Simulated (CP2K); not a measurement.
# BLYP-D3(BJ)/DZVP-MOLOPT-SR-GTH (core potential) run of C2H7BO (SMILES CBOC)

Aim: the vertical ionisation energy of C2H7BO at BLYP-D3(BJ)/DZVP-MOLOPT-SR-GTH (core potential), from 2 runs. 

Program for the calculation: CP2K 2026.2.

1 further run of the same task is left out (set aside as unsound or not needed).

## (1) The structure to begin with

C2H7BO: 11 atoms, total charge 0, spin state singlet. SMILES: `CBOC`. Geometry: relaxed at PBE0-D4/def2-TZVP. This is one conformer, not always the lowest.

Bond lengths: C1–B2 1.560 Å, B2–O3 1.348 Å, O3–C4 1.411 Å, C1–H5 1.091 Å, C1–H6 1.096 Å, C1–H7 1.096 Å, B2–H8 1.208 Å, C4–H9 1.092 Å, C4–H10 1.094 Å, C4–H11 1.092 Å. Some angles: C1–B2–O3 119.6°, B2–O3–C4 122.3°, C1–B2–H8 122.0°, O3–B2–H8 118.4°, B2–C1–H5 113.4°, B2–C1–H6 110.3°, B2–C1–H7 110.1°, O3–C4–H9 109.0°, O3–C4–H10 111.4°, O3–C4–H11 109.1°.

## (2) The energy at BLYP-D3(BJ)/DZVP-MOLOPT-SR-GTH (core potential)

mol.inp

```
&GLOBAL
  PROJECT_NAME mol
  RUN_TYPE ENERGY
  PRINT_LEVEL MEDIUM
&END
&FORCE_EVAL
  METHOD QS
  &DFT
    BASIS_SET_FILE_NAME BASIS_MOLOPT
    POTENTIAL_FILE_NAME GTH_POTENTIALS
    &QS
      METHOD GPW
      EPS_DEFAULT 1.0E-10
    &END
    &MGRID
      CUTOFF 400
      REL_CUTOFF 50
      NGRIDS 4
    &END
    ! cluster boundary conditions
    &POISSON
      PERIODIC NONE
      POISSON_SOLVER MULTIPOLE
    &END
    &SCF
      SCF_GUESS ATOMIC
      EPS_SCF 1.0E-06
      MAX_SCF 150
      ADDED_MOS 3
      &DIAGONALIZATION
        ALGORITHM STANDARD
      &END
      &MIXING
        METHOD BROYDEN_MIXING
        ALPHA 0.3
        NBUFFER 8
      &END
    &END
    &XC
      &XC_FUNCTIONAL BLYP
      &END
      &VDW_POTENTIAL
        POTENTIAL_TYPE PAIR_POTENTIAL
        &PAIR_POTENTIAL
          TYPE DFTD3(BJ)
          PARAMETER_FILE_NAME dftd3.dat
          REFERENCE_FUNCTIONAL BLYP
          R_CUTOFF 15
        &END
      &END
    &END
    &PRINT
      &MOMENTS
        PERIODIC F
        REFERENCE COM
        MAX_MOMENT 1
      &END
      &MO ON
        ENERGIES T
        OCCUPATION_NUMBERS T
        NDIGITS 6
        &EACH
          QS_SCF 0
        &END
        ADD_LAST NUMERIC
      &END
      &HIRSHFELD OFF
      &END
    &END
  &END
  ! atoms, cell and kinds
  &SUBSYS
    ! vacuum box
    &CELL
      ABC 11.8 11.3 9.7
      PERIODIC NONE
    &END
    &COORD
      C     -1.306200     1.341700    -0.364700
      B     -0.434700     0.206700     0.257100
      O      0.626600    -0.267100    -0.425200
      C      1.454400    -1.289700     0.083900
      H     -0.966000     1.657000    -1.352600
      H     -2.351400     1.021300    -0.437600
      H     -1.315700     2.214600     0.297900
      H     -0.678700    -0.268200     1.340800
      H      1.446400    -2.133000    -0.610100
      H      1.113800    -1.626100     1.067400
      H      2.476800    -0.914200     0.163700
    &END
    &TOPOLOGY
      &CENTER_COORDINATES
      &END
    &END
    &KIND C
      BASIS_SET DZVP-MOLOPT-SR-GTH-q4
      POTENTIAL GTH-BLYP-q4
    &END
    &KIND B
      BASIS_SET DZVP-MOLOPT-SR-GTH-q3
      POTENTIAL GTH-BLYP-q3
    &END
    &KIND O
      BASIS_SET DZVP-MOLOPT-SR-GTH-q6
      POTENTIAL GTH-BLYP-q6
    &END
    &KIND H
      BASIS_SET DZVP-MOLOPT-SR-GTH-q1
      POTENTIAL GTH-BLYP-q1
    &END
  &END
&END
```

Run with:

```bash
OMP_NUM_THREADS=1 cp2k.psmp mol.inp > mol.out
```

Log:

```text
CP2K| version string:                                       CP2K version 2026.2
[...]
 GLOBAL| Method name                                                        CP2K
[...]
 GLOBAL| Run type                                                         ENERGY
[...]
 DFT| Spin restricted Kohn-Sham (RKS) calculation                            RKS
 DFT| Multiplicity                                                             1
[...]
 DFT| Charge                                                                   0
[...]
 FUNCTIONAL| BECKE88:
 FUNCTIONAL| LYP:
[...]
 QS| Method:                                                                 GPW
[...]
 QS| Density cutoff [a.u.]:                                                200.0
[...]
 QS| Relative density cutoff [a.u.]:                                        25.0
[...]
                             - Atoms:                                         11
[...]
                             - Spherical basis functions:                     87
[...]
 Number of electrons:                                                         24
[...]
     1 NoMix/Diag. 0.30E+00    1.4     1.31626697       -33.2684182497 -3.33E+01
[...]
    23 Broy./Diag. 0.30E+00    1.8     0.00000071       -34.3519271618  1.09E-06
  *** SCF run converged in    23 steps ***
[...]
  Overlap energy of the core charge distribution:               0.00000470810701
  Self energy of the core charge distribution:                -84.28181131860872
  Core Hamiltonian energy:                                     26.06675910695780
  Hartree energy:                                              34.42052896249253
  Exchange-correlation energy:                                -10.54560519309318
  Dispersion energy:                                           -0.01180342768973
  Total energy:                                               -34.35192716183428
[...]
                     Mulliken Population Analysis
 #  Atom  Element  Kind  Atomic population                           Net charge
       1     C        1          4.329504                             -0.329504
       2     B        2          2.879847                              0.120153
       3     O        3          6.117834                             -0.117834
       4     C        1          4.111316                             -0.111316
       5     H        4          0.939510                              0.060490
       6     H        4          0.939280                              0.060720
       7     H        4          0.939035                              0.060965
       8     H        4          0.955537                              0.044463
       9     H        4          0.926992                              0.073008
      10     H        4          0.934112                              0.065888
      11     H        4          0.927031                              0.072969
 # Total charge                             24.000000                  0.000000
[...]
  Dipole moment [Debye]
    X=  0.5504498E+00 Y= -0.7535407E+00 Z=  0.4669231E+00  Total=      1.0434729
 ENERGY| Total FORCE_EVAL ( QS ) energy [hartree]            -34.351927161834283
[...]
```

It took 46 s on 1 thread of Intel Xeon 6975P-C (Granite Rapids), shared host; peak memory 1.7 GiB.

## (3) The doublet cation, same level

molecule.xyz

```xyz
11

C     -1.306200     1.341700    -0.364700
B     -0.434700     0.206700     0.257100
O      0.626600    -0.267100    -0.425200
C      1.454400    -1.289700     0.083900
H     -0.966000     1.657000    -1.352600
H     -2.351400     1.021300    -0.437600
H     -1.315700     2.214600     0.297900
H     -0.678700    -0.268200     1.340800
H      1.446400    -2.133000    -0.610100
H      1.113800    -1.626100     1.067400
H      2.476800    -0.914200     0.163700
```

gas.inp

```
&GLOBAL
    PROJECT gas
    RUN_TYPE ENERGY
    PRINT_LEVEL MEDIUM
&END GLOBAL
&FORCE_EVAL
    METHOD QS
    &DFT
        BASIS_SET_FILE_NAME BASIS_MOLOPT
        POTENTIAL_FILE_NAME GTH_POTENTIALS
        CHARGE 1
        MULTIPLICITY 2
        SPIN_POLARIZED T
        &QS
            METHOD GPW
            EPS_DEFAULT 1.0E-10
        &END QS
        # plane-wave cutoff in Ry
        &MGRID
            CUTOFF 400
            REL_CUTOFF 50
            NGRIDS 4
        &END MGRID
        # isolated system
        &POISSON
            PERIODIC NONE
            POISSON_SOLVER MULTIPOLE
        &END POISSON
        &SCF
            SCF_GUESS ATOMIC
            EPS_SCF 1.0E-05
            MAX_SCF 40
            &OT ON
                MINIMIZER DIIS
                PRECONDITIONER FULL_ALL
            &END OT
            &OUTER_SCF
                EPS_SCF 1.0E-05
                MAX_SCF 2
            &END OUTER_SCF
        &END SCF
        &XC
            &XC_FUNCTIONAL BLYP
            &END XC_FUNCTIONAL
            &VDW_POTENTIAL
                POTENTIAL_TYPE PAIR_POTENTIAL
                &PAIR_POTENTIAL
                    TYPE DFTD3(BJ)
                    PARAMETER_FILE_NAME dftd3.dat
                    REFERENCE_FUNCTIONAL BLYP
                    R_CUTOFF 15
                &END PAIR_POTENTIAL
            &END VDW_POTENTIAL
        &END XC
        # extra output
        &PRINT
            &MOMENTS
                PERIODIC F
                REFERENCE COM
                MAX_MOMENT 1
            &END MOMENTS
            &MO_CUBES
                NLUMO 2
                NHOMO -1
                WRITE_CUBE F
            &END MO_CUBES
            &HIRSHFELD OFF
            &END HIRSHFELD
        &END PRINT
    &END DFT
    # atoms, cell and kinds
    &SUBSYS
        # box in angstrom
        &CELL
            ABC [angstrom] 11.8 11.3 9.7
            PERIODIC NONE
        &END CELL
        &TOPOLOGY
            COORD_FILE_NAME molecule.xyz
            COORD_FILE_FORMAT XYZ
            &CENTER_COORDINATES
            &END CENTER_COORDINATES
        &END TOPOLOGY
        &KIND C
            BASIS_SET DZVP-MOLOPT-SR-GTH-q4
            POTENTIAL GTH-BLYP-q4
        &END KIND
        &KIND B
            BASIS_SET DZVP-MOLOPT-SR-GTH-q3
            POTENTIAL GTH-BLYP-q3
        &END KIND
        &KIND O
            BASIS_SET DZVP-MOLOPT-SR-GTH-q6
            POTENTIAL GTH-BLYP-q6
        &END KIND
        &KIND H
            BASIS_SET DZVP-MOLOPT-SR-GTH-q1
            POTENTIAL GTH-BLYP-q1
        &END KIND
    &END SUBSYS
&END FORCE_EVAL
```

Run with:

```bash
OMP_NUM_THREADS=1 cp2k.psmp -i gas.inp -o gas.out
```

Log, shortened:

```text
CP2K| version string:                                       CP2K version 2026.2
[...]
 GLOBAL| Method name                                                        CP2K
[...]
 GLOBAL| Run type                                                         ENERGY
[...]
 DFT| Spin unrestricted (spin-polarized) Kohn-Sham calculation               UKS
 DFT| Multiplicity                                                             2
[...]
 DFT| Charge                                                                   1
[...]
 FUNCTIONAL| BECKE88:
 FUNCTIONAL| LYP:
[...]
 QS| Method:                                                                 GPW
[...]
 QS| Density cutoff [a.u.]:                                                200.0
[...]
 QS| Relative density cutoff [a.u.]:                                        25.0
[...]
                             - Atoms:                                         11
[...]
                             - Spherical basis functions:                     87
[...]
 Number of electrons:                                                         12
[...]
     1 OT DIIS     0.15E+00    2.8     0.11656795       -30.6517141535 -3.07E+01
[...]
    15 OT DIIS     0.15E+00    2.8     0.00000203       -33.9795550638 -5.14E-08
  *** SCF run converged in    15 steps ***
[...]
  Overlap energy of the core charge distribution:               0.00000470810701
  Self energy of the core charge distribution:                -84.28181131860872
  Core Hamiltonian energy:                                     25.68078578577208
  Hartree energy:                                              34.82034751228291
  Exchange-correlation energy:                                -10.18707832369982
  Dispersion energy:                                           -0.01180342768973
  Total energy:                                               -33.97955506383626
[...]
                     Mulliken Population Analysis
 #  Atom  Element  Kind  Atomic population (alpha,beta) Net charge  Spin moment
       1     C        1         2.204595     1.987255    -0.191850     0.217340
       2     B        2         1.360462     1.230938     0.408600     0.129524
       3     O        3         3.147207     2.801812     0.050981     0.345395
[...]
  Dipole moment [Debye]
    X= -0.7919757E+00 Y= -0.2089167E+00 Z=  0.1416856E+01  Total=      1.6365675
[...]
 HOMO - LUMO gap [eV] :    0.360722
 ENERGY| Total FORCE_EVAL ( QS ) energy [hartree]            -33.979555063836258
[...]
```

Wall time 2.7 min (1 thread of Intel Xeon 6975P-C (Granite Rapids), shared host); peak memory 1.3 GiB.

## (4) Summary of results

At BLYP-D3(BJ)/DZVP-MOLOPT-SR-GTH (core potential):

| quantity | value |
| --- | --- |
| singlet C2H7BO: total energy | -34.35193 Eh |
| singlet C2H7BO: dipole moment | 1.04 D |
| singlet C2H7BO: HOMO energy | -6.71 eV |
| singlet C2H7BO: LUMO energy | -0.36 eV |
| singlet C2H7BO: HOMO–LUMO gap | 6.35 eV |
| singlet C2H7BO: dispersion energy | -30.99 kJ/mol |
| doublet cation: total energy | -33.97956 Eh |
| doublet cation: HOMO energy (highest over α and β) | -13.88 eV |
| doublet cation: LUMO energy (lowest over α and β) | -13.52 eV |
| doublet cation: dispersion energy | -30.99 kJ/mol |
| doublet cation: ⟨S²⟩ | 0.753 |
| vertical ionisation energy (to the doublet cation) | 10.133 eV |

In words: The vertical ionisation energy comes to 10.13 eV (978 kJ/mol). The negative HOMO energy of the first species, 6.71 eV, lies 3.42 eV below that difference.
